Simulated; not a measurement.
# Al8Ga20N28 interface cell: levels of theory, part 2 of 2

The task, for Al8Ga20N28 interface cell: compare levels of theory; the runs are relaxing cell and atoms and single point.

DFT PBEsol, scalar-relativistic, plane waves, PAW, and further levels as typed in the inputs.

## 3. Single point: PBE

It takes the final geometry of step 2.

File input.yaml:

```yaml
crystal:
  lattice:
    - [3.19, 0.0, 0.0]
    - [0.0, 5.19, 0.0]
    - [0.0, 0.0, 38.112869927]
  atoms:
    - { symbol: Ga, position: [0.0, 0.0010001906, -0.003735032] }
    - { symbol: "N", position: [0.0, 0.3796495705, -0.0041290157] }
    - { symbol: Ga, position: [0.5, 0.501125599, 0.0202167012] }
    - { symbol: "N", position: [0.5, 0.87873415, 0.0203789169] }
    - { symbol: Ga, position: [0.5, 0.0023700059, 0.0685484901] }
    - { symbol: "N", position: [0.5, 0.3789707047, 0.0684821731] }
    - { symbol: Ga, position: [0.0, 0.5024033077, 0.0925056399] }
    - { symbol: "N", position: [0.0, 0.8789502744, 0.0925403807] }
    - { symbol: Ga, position: [0.0, 0.0023893221, 0.1407488615] }
    - { symbol: "N", position: [0.0, 0.3789607316, 0.1407363661] }
    - { symbol: Ga, position: [0.5, 0.5023752932, 0.1647605673] }
    - { symbol: "N", position: [0.5, 0.8789414897, 0.1647529805] }
    - { symbol: Ga, position: [0.5, 0.0023648096, 0.2129684004] }
    - { symbol: "N", position: [0.5, 0.3789326006, 0.2129849877] }
    - { symbol: Ga, position: [0.0, 0.5023602041, 0.2370022529] }
    - { symbol: "N", position: [0.0, 0.8789235378, 0.2369780522] }
    - { symbol: Ga, position: [0.0, 0.0023530054, 0.2851963842] }
    - { symbol: "N", position: [0.0, 0.3789182621, 0.285223789] }
    - { symbol: Ga, position: [0.5, 0.5023514831, 0.3092380528] }
    - { symbol: "N", position: [0.5, 0.878915531, 0.3092086136] }
    - { symbol: Ga, position: [0.5, 0.0023514831, 0.3574286139] }
    - { symbol: "N", position: [0.5, 0.378915531, 0.3574580531] }
    - { symbol: Ga, position: [0.0, 0.5023530054, 0.3814702825] }
    - { symbol: "N", position: [0.0, 0.8789182621, 0.3814428777] }
    - { symbol: Ga, position: [0.0, 0.0023602041, 0.4296644137] }
    - { symbol: "N", position: [0.0, 0.3789235378, 0.4296886145] }
    - { symbol: Ga, position: [0.5, 0.5023648096, 0.4536982663] }
    - { symbol: "N", position: [0.5, 0.8789326006, 0.4536816789] }
    - { symbol: Ga, position: [0.5, 0.0023752932, 0.5019060994] }
    - { symbol: "N", position: [0.5, 0.3789414897, 0.5019136861] }
    - { symbol: Ga, position: [0.0, 0.5023893221, 0.5259178051] }
    - { symbol: "N", position: [0.0, 0.8789607316, 0.5259303005] }
    - { symbol: Ga, position: [0.0, 0.0024033077, 0.5741610267] }
    - { symbol: "N", position: [0.0, 0.3789502744, 0.574126286] }
    - { symbol: Ga, position: [0.5, 0.5023700059, 0.5981181766] }
    - { symbol: "N", position: [0.5, 0.8789707047, 0.5981844935] }
    - { symbol: Ga, position: [0.5, 0.001125599, 0.6464499655] }
    - { symbol: "N", position: [0.5, 0.37873415, 0.6462877498] }
    - { symbol: Ga, position: [0.0, 0.5010001906, 0.6704016987] }
    - { symbol: "N", position: [0.0, 0.8796495705, 0.6707956823] }
    - { symbol: Al, position: [0.0, -0.0029970887, 0.7177871629] }
    - { symbol: "N", position: [0.0, 0.3703176372, 0.7187123587] }
    - { symbol: Al, position: [0.5, 0.4963619466, 0.7406765888] }
    - { symbol: "N", position: [0.5, 0.871177986, 0.7400480855] }
    - { symbol: Al, position: [0.5, -0.0050014388, 0.787123774] }
    - { symbol: "N", position: [0.5, 0.3710940432, 0.7876596929] }
    - { symbol: Al, position: [0.0, 0.4949797465, 0.8100736449] }
    - { symbol: "N", position: [0.0, 0.871077095, 0.8095572696] }
    - { symbol: Al, position: [0.0, -0.0050202535, 0.8565930218] }
    - { symbol: "N", position: [0.0, 0.371077095, 0.8571093971] }
    - { symbol: Al, position: [0.5, 0.4949985612, 0.8795428927] }
    - { symbol: "N", position: [0.5, 0.8710940432, 0.8790069737] }
    - { symbol: Al, position: [0.5, -0.0036380534, 0.9259900779] }
    - { symbol: "N", position: [0.5, 0.371177986, 0.9266185812] }
    - { symbol: Al, position: [0.0, 0.4970029113, 0.9488795038] }
    - { symbol: "N", position: [0.0, 0.8703176372, 0.947954308] }
scf:
  occupations: { method: fixed }
  n_extra_bands: 4
output:
  eigenvalues: true
kpoints:
  mp_grid: { grid: [6, 4, 1] }
hamiltonian:
  xc: pbe
```

Launch:

```bash
$ dft run input.yaml --threads 4 --pin off --max-ram 11776MiB --backend cpu --events-out ev --progress --plain --runs-dir out
```

The program printed, cut to the lines that bear on the results:

```text
Warning: RAYON_NUM_THREADS=4 ignored (pool sized by the plan → 4); use --threads N
scf.n_extra_bands = 4 over 212 filled bands (N_el = 424.0): the run solves 216 bands
[...]
Pseudopotentials: kind: paw
Pseudopotential: Ga, paw, valence charge 13, recommended cutoff 420 eV (normal), Ga.paw
Pseudopotential: N, paw, valence charge 5, recommended cutoff 420 eV (normal), N.paw
Pseudopotential: Al, paw, valence charge 3, recommended cutoff 420 eV (normal), Al.paw
Functional definition: PBE
[...]
Crystal: 56 atoms, lattice volume = 631.000 Å³
Basis set: ecut = 420 eV, 12365 PW (Γ)
Bands: 216, of which v1, the nominal top of the filled ones, is band 212 counted from 1 (211 counted from 0)
Symmetry: 4 space group operations
Space group: Pmc21 (ITA 26), of the structure as read, at distance tolerance 8.6e-5 Å
k-points: 12 of 24 (time reversal used)
[...]
SCF iter   1: F=—  HF=-90751.829292 eV  |F-HF|=—  |Δ(HF+E_count)|=         —  Δρ=9.36e-4  dr2=1.90e-2  ethr=1.77e-3  ⟨swp⟩=5.2  Hψ=10651  notcnv=0  defer=11
[...]
SCF iter   8: F=-90751.831522 eV  HF=-90751.831522 eV  |F-HF|=7.60e-9  |Δ(HF+E_count)|=   1.41e-8  Δρ=1.55e-6  dr2=2.06e-8  ethr=2.36e-11  ⟨swp⟩=7.5  Hψ=8803  notcnv=0
[...]
SCF converged after 8 iterations
Free energy (F): -90751.831522 eV
[...]
E sigma→0 (E₀):  -90751.831522 eV
Fermi energy:    9.021851 eV
[...]
--- Band table (eV; the first three rows and the last of 12) ---
[...]
```

Run time: 2.4 min. Hardware: 4 threads of AMD EPYC (Zen 3), shared host; peak memory 3.5 GiB.

## 4. Single point: r2SCAN

It takes the final geometry of step 2.

Changes to input.yaml since step 3:

```diff
@@ -70,2 +70,2 @@
 hamiltonian:
-  xc: pbe
+  xc: r2scan
```

Launch:

```bash
$ dft run input.yaml --threads 4 --pin off --max-ram 11776MiB --backend cpu --events-out ev --progress --plain --runs-dir out
```

The program printed, cut to the lines that bear on the results:

```text
Warning: RAYON_NUM_THREADS=4 ignored (pool sized by the plan → 4); use --threads N
scf.n_extra_bands = 4 over 212 filled bands (N_el = 424.0): the run solves 216 bands
[...]
[... 1 set-up line as earlier in the session ...]
Pseudopotential: Ga, paw, valence charge 13, recommended cutoff 500 eV (meta_gga), Ga.paw
Pseudopotential: N, paw, valence charge 5, recommended cutoff 500 eV (meta_gga), N.paw
Pseudopotential: Al, paw, valence charge 3, recommended cutoff 500 eV (meta_gga), Al.paw
Functional definition: r2SCAN
[...]
Crystal: 56 atoms, lattice volume = 631.000 Å³
Basis set: ecut = 500 eV, 15967 PW (Γ), exchange–correlation on 96×160×1152 points (64 copies of the dense FFT grid, shifted against one another)
Bands: 216, of which v1, the nominal top of the filled ones, is band 212 counted from 1 (211 counted from 0)
[... 2 set-up lines as earlier in the session ...]
k-points: 12 of 24 (time reversal used)
[...]
SCF iter   1: F=—  HF=-90953.954303 eV  |F-HF|=—  |Δ(HF+E_count)|=         —  Δρ=1.12e-2  dr2=3.68e-1  dr2_τ=2.99e0  ethr=1.77e-3  ⟨swp⟩=4.7  Hψ=10680  notcnv=0  defer=14
[...]
SCF iter   9: F=-90955.095225 eV  HF=-90955.095225 eV  |F-HF|=1.14e-8  |Δ(HF+E_count)|=   3.39e-8  Δρ=1.53e-6  dr2=1.47e-8  dr2_τ=7.47e-10  ethr=2.36e-11  ⟨swp⟩=3.1  Hψ=7630  notcnv=0
[...]
SCF converged after 9 iterations
Free energy (F): -90955.095225 eV
[...]
E sigma→0 (E₀):  -90955.095225 eV
Fermi energy:    8.764073 eV
[...]
--- Band table (eV; the first three rows and the last of 12) ---
[...]
```

It took 3.6 min on 4 threads of AMD EPYC (Zen 3), shared host; peak memory 5 GiB.

## 5. The runs side by side

What follows sums up all 2 parts.

| step | level | energy (eV) | gap on the mesh (eV) | time |
| --- | --- | --- | --- | --- |
| 2 | PBEsol | -89704.148 | 2.03 | 24 min |
| 3 | PBE | -90751.832 | 2.08 | 2.4 min |
| 4 | r2SCAN | -90955.095 | 2.50 | 3.6 min |

Totals of different systems or levels have different zeros; only balanced differences at one level mean anything.

The gap on the mesh runs from 2.03 eV with PBEsol to 2.50 eV with r2SCAN.

These are semilocal Kohn-Sham gaps, which aren't the measured quantity. Such gaps usually fall short of the measured ones.
